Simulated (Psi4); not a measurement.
**One shape, several levels: AlHIF (SMILES [F][AlH][I])**

Aim: a comparison of 3 runs (HF/def2-SVP, M06-2X/STO-6G, M06/DZVP) of AlHIF. 

The calculation is run with Psi4 1.11.

3 further runs of the same task are left out: 3 set aside as unsound or not needed.

## Step 1: The structure to begin with

AlHIF has 4 atoms, charge 0, and is taken as a singlet. As SMILES, `[F][AlH][I]`. Geometry: a GFN2-xTB relaxation, a rough one for these elements and not checked as a minimum.

Bond lengths: F1–Al2 1.642 Å, Al2–I3 2.504 Å, Al2–H4 1.506 Å. Angles: F1–Al2–I3 125.0°, F1–Al2–H4 114.0°, I3–Al2–H4 121.0°.

## Step 2: Energy and forces at HF/def2-SVP (core potential) (run 1)

alfhi.xyz reads:

```xyz
4
AlFHI
F     -1.388360    -0.141670     1.059270
Al    -0.178860     0.077210    -0.029190
I      2.142140    -0.834340     0.197770
H     -0.574920     0.898800    -1.227850
```

run.py reads:

```python
import psi4

psi4.set_memory('1600 MB')
psi4.set_num_threads(1)
psi4.core.set_output_file('psi4.out', False)

with open('alfhi.xyz') as f:
    atoms = ''.join(f.readlines()[2:])
geom = psi4.geometry('0 1\n' + atoms + 'symmetry c1')

psi4.set_options({
    'basis': 'def2-SVP',
    'puream': True,
    'e_convergence': 1e-09,
    'd_convergence': 1e-08,
    'scf_type': 'pk',
})

e = psi4.gradient('scf', molecule=geom)
print('gradient / Eh bohr^-1')
print(e.np.round(6))
```

Launch:

```
$ python run.py
```

psi4.out:

```text
[...]
    !!!  WARNING: ECP capability is in beta. Please check occupations closely.  !!!
[...]
  Running in c1 symmetry.
[...]
  Nuclear repulsion =  148.705347366769132
[...]
  Multiplicity = 1
[...]
  Nalpha       = 24
  Nbeta        = 24
[...]
    Number of basis functions: 63
[...]
   @RHF iter   1:  -638.45780899784745   -4.07141e+00   7.53472e-03 ADIIS/DIIS
[...]
   @RHF iter  11:  -638.56510426467480   -3.63798e-12   3.82969e-09 DIIS
[...]
    Orbital Energies [Eh]
    ---------------------
    Doubly Occupied:
       1A    -58.523678     2A    -26.261776     3A     -7.739538
       4A     -5.592448     5A     -5.586111     6A     -5.585245
       7A     -4.956151     8A     -3.275114     9A     -3.273799
      10A     -3.272174    11A     -2.287225    12A     -2.284674
      13A     -2.283760    14A     -2.277382    15A     -2.277355
      16A     -1.527745    17A     -0.899809    18A     -0.692101
      19A     -0.641160    20A     -0.638310    21A     -0.534469
      22A     -0.442387    23A     -0.392170    24A     -0.387436
[...]
  @RHF Final Energy:  -638.56510426467480
   => Energetics <=
    Nuclear Repulsion Energy =            148.7053473667691321
    One-Electron Energy =               -1291.2768690703169341
    Two-Electron Energy =                 504.0064174388731431
    Total Energy =                       -638.5651042646748010
[...]
 Multipole Moments:
 ------------------------------------------------------------------------------------
     Multipole            Electronic (a.u.)      Nuclear  (a.u.)        Total (a.u.)
 ------------------------------------------------------------------------------------
 L = 1.  Multiply by 2.5417464519 to convert [e a0] to [Debye]
 Dipole X            :         53.1634615          -53.1159656            0.0474960
 Dipole Y            :        -16.6525116           16.8443455            0.1918339
 Dipole Z            :         -2.1488169            1.7885925           -0.3602243
 Magnitude           :                                                    0.4108743
[...]
  -Total Gradient:
     Atom            X                  Y                   Z
    ------   -----------------  -----------------  -----------------
       1       -0.002204930137     0.004365277389    -0.006325537947
       2       -0.009390037631     0.007140120397    -0.006878317630
       3        0.009642470079    -0.002200854557    -0.001830329976
       4        0.001952497689    -0.009304543231     0.015034185553
[...]
```

On the terminal:

```text
gradient / Eh bohr^-1
[[-0.002205  0.004365 -0.006326]
 [-0.00939   0.00714  -0.006878]
 [ 0.009642 -0.002201 -0.00183 ]
 [ 0.001952 -0.009305  0.015034]]
```

It took 2.3 s on 1 thread of AMD EPYC 9B45 (Zen 5), shared host; peak memory 0.21 GiB.

## Step 3: Energy and one-electron properties at M06-2X/STO-6G (run 2)

alfhi.json reads:

```json
{
 "schema_name": "qcschema_input",
 "schema_version": 1,
 "molecule": {
  "schema_name": "qcschema_molecule",
  "schema_version": 2,
  "symbols": ["F", "Al", "I", "H"],
  "geometry": [-2.62362016, -0.2677175, 2.00173019, -0.33799641, 0.14590575, -0.05516111, 4.04805792, -1.57667409, 0.37373114, -1.08644134, 1.69848584, -2.32030022],
  "molecular_charge": 0,
  "molecular_multiplicity": 1
 },
 "driver": "energy",
 "model": {
  "method": "m06-2x",
  "basis": "STO-6G"
 },
 "keywords": {
  "scf_type": "pk",
  "puream": true,
  "scf_properties": ["WIBERG_LOWDIN_INDICES", "LOWDIN_CHARGES", "QUADRUPOLE", "MBIS_CHARGES"]
 }
}
```

Launch:

```
$ psi4 --qcschema alfhi.json -n 1 --memory 1600MB
```

stdout:

```text
[...]
  Running in c1 symmetry.
[...]
  Nuclear repulsion =  265.884364946245739
[...]
  Multiplicity = 1
[...]
  Nalpha       = 38
  Nbeta        = 38
[...]
    Number of basis functions: 42
[...]
   @RKS iter   1: -7229.48511121138472   -2.00048e+00   8.42435e-03 ADIIS/DIIS
[...]
   @RKS iter   7: -7229.62194616487250   -2.45809e-08   3.48454e-07 DIIS
[...]
  @RKS Final Energy: -7229.62194616487250
   => Energetics <=
    Nuclear Repulsion Energy =            265.8843649462457392
    One-Electron Energy =              -10498.7528385604346113
    Two-Electron Energy =                3100.7436746098919684
    DFT Exchange-Correlation Energy =     -97.4971471605747126
    Empirical Dispersion Energy =           0.0000000000000000
    VV10 Nonlocal Energy =                  0.0000000000000000
    Total Energy =                      -7229.6219461648724973
[...]
 Multipole Moments:
 ------------------------------------------------------------------------------------
     Multipole            Electronic (a.u.)      Nuclear  (a.u.)        Total (a.u.)
 ------------------------------------------------------------------------------------
 L = 1.  Multiply by 2.5417464519 to convert [e a0] to [Debye]
 Dipole X            :         11.8526950          -12.8179322           -0.9652372
 Dipole Y            :         -4.4260903            4.8247844            0.3986942
 Dipole Z            :          0.7636905           -0.8911058           -0.1274153
 Magnitude           :                                                    1.0520810
 L = 2.  Multiply by 1.3450342976 to convert [e a0^2] to [Debye ang]
 Quadrupole XX       :       -515.7390846          482.7343593          -33.0047253
 Quadrupole XY       :        135.0636542         -134.2320365            0.8316177
[...]
```

The result, in JSON:

```text
{
 "driver": "energy",
 "model": {
  "method": "m06-2x",
  "basis": "STO-6G"
 },
 "success": true,
 "return_result": -7229.6219461648725,
 "properties": {
  "calcinfo_nbasis": 42,
  "calcinfo_nmo": 42,
  "calcinfo_nalpha": 38,
  "calcinfo_nbeta": 38,
  "calcinfo_natom": 4,
  "nuclear_repulsion_energy": 265.88436494624574,
  "return_energy": -7229.6219461648725,
  "scf_one_electron_energy": -10498.752838560435,
  "scf_two_electron_energy": 3100.743674609892,
  "scf_xc_energy": -97.49714716057471,
  "scf_dipole_moment": [-0.9652371867377347, 0.39869417587445977, -0.12741531031254416],
  "scf_total_energy": -7229.6219461648725,
  "scf_iterations": 7
 }
}
```

Wall time 11 s (1 thread of AMD EPYC 9B45 (Zen 5), shared host); peak memory 0.35 GiB.

Atomic charges (e):

```csv
atom,Löwdin,MBIS
F1,-0.219,-0.446
Al2,+0.721,+1.342
I3,-0.298,-0.506
H4,-0.205,-0.390
```

## Step 4: The charge distribution at M06/DZVP (run 3)

input.in reads:

```
memory 1600 mb

molecule molecule1 {
  0 1
  F     -2.62362016    -0.26771750     2.00173019
  Al    -0.33799641     0.14590575    -0.05516111
  I      4.04805792    -1.57667409     0.37373114
  H     -1.08644134     1.69848584    -2.32030022
  units bohr
  symmetry c1
}

set basis DZVP
set reference rks
set df_scf_guess false
set scf_type pk

e_tot, wfn = energy("m06", return_wfn=True)
oeprop(wfn, "NO_OCCUPATIONS", "DIPOLE", "MULTIPOLE(3)", "ESP_AT_NUCLEI", "QUADRUPOLE")
print_variables()
```

Launch:

```
$ psi4 -n 1 input.in input.out
```

input.out:

```text
[...]
  Running in c1 symmetry.
[...]
  Nuclear repulsion =  265.884364946245739
[...]
  Multiplicity = 1
[...]
  Nalpha       = 38
  Nbeta        = 38
[...]
    Number of basis functions: 70
[...]
   @RKS iter   1: -7262.38409128948661   -1.36848e+00   8.27375e-03 DIIS/ADIIS
[...]
   @RKS iter   8: -7262.53328499039799   -3.43362e-08   2.82951e-07 DIIS
[...]
  @RKS Final Energy: -7262.53328499039799
   => Energetics <=
    Nuclear Repulsion Energy =            265.8843649462457392
    One-Electron Energy =              -10516.4047753966133314
    Two-Electron Energy =                3139.0291259607779466
    DFT Exchange-Correlation Energy =    -151.0420005008077453
    Empirical Dispersion Energy =           0.0000000000000000
    VV10 Nonlocal Energy =                  0.0000000000000000
    Total Energy =                      -7262.5332849903979877
[...]
 Multipole Moments:
 ------------------------------------------------------------------------------------
     Multipole            Electronic (a.u.)      Nuclear  (a.u.)        Total (a.u.)
 ------------------------------------------------------------------------------------
 L = 1.  Multiply by 2.5417464519 to convert [e a0] to [Debye]
 Dipole X            :         13.0928689          -12.8179322            0.2749367
 Dipole Y            :         -4.6773548            4.8247844            0.1474297
 Dipole Z            :          0.4746280           -0.8911058           -0.4164778
 Magnitude           :                                                    0.5203647
 L = 2.  Multiply by 1.3450342976 to convert [e a0^2] to [Debye ang]
 Quadrupole XX       :       -520.6366117          482.7343593          -37.9022524
 Quadrupole XY       :        134.3787817         -134.2320365            0.1467451
[...]
```

Run time: 3.3 s. Hardware: 1 thread of AMD EPYC 9B45 (Zen 5), shared host; peak memory 0.56 GiB.

## Step 5: Overview of the runs

```csv
run,level,task,core potential,energy (Eh),dipole moment (D),HOMO energy (eV),LUMO energy (eV),wall time
1,HF/def2-SVP (core potential),gradient,def2,-638.565104,1.04,-10.54,1.36,2.3 s
2,M06-2X/STO-6G,properties,none,-7229.621946,2.67,-5.89,4.62,11 s
3,M06/DZVP,properties,none,-7262.533285,1.32,-7.95,-1.74,3.3 s
```

## Step 6: Summary of results

| quantity | value |
| --- | --- |
| run 3: total energy | -7262.53328 Eh |
| run 3: dipole moment | 1.32 D |
| run 3: HOMO energy | -7.95 eV |
| run 3: LUMO energy | -1.74 eV |
| run 3: HOMO–LUMO gap | 6.20 eV |

In words: The dipole moment (its size) runs from 1.04 D (HF/def2-SVP) to 2.67 D (M06-2X/STO-6G). The two ends differ in method and basis and core potential. The HOMO–LUMO gap runs from 6.20 eV (M06/DZVP) to 11.90 eV (HF/def2-SVP). Totals of different functionals can't be ranked against each other. Some runs of one species differ in core potentials or relativity; totals across that change don't compare. In run 2 the basis is minimal, so the values are rough. In runs 2, 3 relativity is left out where basis or elements ask for it. All runs together took 17 s, the longest 11 s.
